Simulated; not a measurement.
# NaF: structure types compared, part 4 of 4

Which of 2 starting structures gives the lowest energy for NaF? Each is relaxed alike.

DFT PBE, scalar-relativistic, plane waves, PAW. The steps go on from the part before.

## (10) Can this result be trusted?

The run converged and reported no error, with warnings (smearing energy in gap). Its log warns: «on these k-points the computed levels leave a gap of 5.4170 eV at the electron count, 5.4 widths of the methfessel_paxton smearing (1.0000 eV) ...»

In the input, scf.occupations.method is methfessel_paxton; scf.occupations.width is 1.0. Occupations are smeared over electronvolts, wider than many features of the bands.

To undo it: set scf.occupations.method to gaussian and scf.occupations.width to 0.02.

```tsv
run	ending	energy change	pressure (GPa)	gap (eV)	force (eV/Å)	cycles	time
step 8	converged	0	0.0	6.09	0.00	-	81 s
altered	converged	0.0 meV/atom (σ→0)	0.0	6.09	0.00	80	89 s
```

Changing the smearing leaves the energy as it was (0.0 meV/atom).

## (11) Second relaxation (candidate B)

The input, input.yaml:

```yaml
crystal:
  lattice:
    - [4.7000404768, 0.0, 0.0]
    - [0.0, 4.7000404768, 0.0]
    - [0.0, 0.0, 4.7000404768]
  atoms:
    - { symbol: Na, position: [0.2500085258, 0.2500085258, 0.2500085258] }
    - { symbol: Na, position: [0.2499914742, 0.7499914742, 0.7500085258] }
    - { symbol: Na, position: [0.7500085258, 0.2499914742, 0.7499914742] }
    - { symbol: Na, position: [0.7499914742, 0.7500085258, 0.2499914742] }
    - { symbol: F, position: [0.7500077597, 0.7500077597, 0.7500077597] }
    - { symbol: F, position: [0.7499922403, 0.2499922403, 0.2500077597] }
    - { symbol: F, position: [0.2500077597, 0.7499922403, 0.2499922403] }
    - { symbol: F, position: [0.2499922403, 0.2500077597, 0.7499922403] }
basis:
  ecutwfc: 420
kpoints:
  mp_grid: { grid: [6, 6, 6] }
hamiltonian:
  xc: pbe
scf:
  occupations: { method: gaussian, width: 0.02 }
output:
  forces: true
  stress: true
  eigenvalues: true
relax:
  adjacent_minimum: "off"
  f_tol: 0.01
  max_steps: 80
  cell: { stress_tol: 0.05 }
```

Run with:

```bash
$ dft run input.yaml --threads 1 --pin off --max-ram 2560MiB --backend cpu --events-out ev --progress --plain --runs-dir out
```

Log, cut to the lines that bear on the results:

```text
Warning: at least one further symmetry operation maps every atom of the structure, as the run holds it, onto an atom to within 2.41e-5 (fractional), and is not used: no operation is sought that the atoms, as the run holds them, miss by more than 2.00e-5, twice crystal.symmetry.tolerance [...]
Warning: 36 further operations each map every atom onto an atom to within the bar at which the run's group was sought, crystal.symmetry.tolerance = 1.0e-5 (fractional) or twice it, and were not used: together with those that the run uses (12 unitary) they do not form a group (the best of [...]
Warning: RAYON_NUM_THREADS=1 ignored (pool sized by the plan → 1); use --threads N
[...]
Pseudopotentials: kind: paw
[...]
  cell:  # Å, volume = 103.8257 Å³
    - [4.7000404768, 0.0, 0.0]
    - [0.0, 4.7000404768, 0.0]
    - [0.0, 0.0, 4.7000404768]
  atoms:
    - { symbol: Na, position: [0.2500085258, 0.2500085258, 0.2500085258] }
    - { symbol: Na, position: [0.24999147420000004, 0.7499914742, 0.7500085258000001] }
    - { symbol: Na, position: [0.7500085258000001, 0.24999147420000004, 0.7499914742] }
    - { symbol: Na, position: [0.7499914742, 0.7500085258000001, 0.24999147420000004] }
    - { symbol: F, position: [0.7500077597, 0.7500077597, 0.7500077597] }
    - { symbol: F, position: [0.7499922403, 0.2499922403, 0.2500077597] }
    - { symbol: F, position: [0.2500077597, 0.7499922403, 0.2499922403] }
    - { symbol: F, position: [0.2499922403, 0.2500077597, 0.7499922403] }
```

It took 16 s on 1 thread of Arm Neoverse V2, shared host; peak memory 0.34 GiB.

Relaxation path:

```
step  energy from step 1 (eV/cell)  largest force component (eV/Å)  pressure (GPa)  volume (Å³)
   1                        0.0000                          0.0002            0.03       103.83
   2                        0.0000                          0.0002            0.03       103.83
```

Step 1 is the start. Step 2 repeats the geometry before it on a plane-wave basis chosen anew for that cell, so its energy need not be comparable with the rows above.

|  | before | after | change |
| --- | --- | --- | --- |
| a (Å) | 4.700 | 4.700 | 0.0 % |
| b (Å) | 4.700 | 4.700 | 0.0 % |
| c (Å) | 4.700 | 4.700 | 0.0 % |
| volume (Å³/atom) | 12.98 | 12.98 | 0.0 % |
| shortest distance (Å) | 2.350 | 2.350 | 0.0 % |
| space group (0.01 Å) | Fm-3m | Fm-3m | same |

## (12) Results

What follows sums up all 4 parts. Changes of volume or cell count from the first structure of part 1.

Formation energies count from the elements, computed with the same settings in runs not shown here.

```
candidate                                     start  space group at the end  atoms  volume (Å³/atom)  energy above the lowest (meV/atom)  gap on the mesh (eV)  formation energy (eV/atom)
        B          FeSi (B20) type (P2_13, No. 198)                   Fm-3m      8             12.98                                 0.0                  6.09                      -2.711
        A  nickel arsenide type (P6_3/mmc, No. 194)                P6_3/mmc      4             13.05                                43.9                  5.99                      -2.667
```

B (Fm-3m) is lowest, 44 meV/atom under A. Other structures, not tried here, may lie lower. Candidate B ended in another space group than at the start: P2_13 to Fm-3m. With -2.71 eV/atom the lowest lies under the elements, which doesn't yet make it stable against other compounds of them.

These are semilocal Kohn-Sham gaps, which aren't the measured quantity. Such gaps usually fall short of the measured ones.
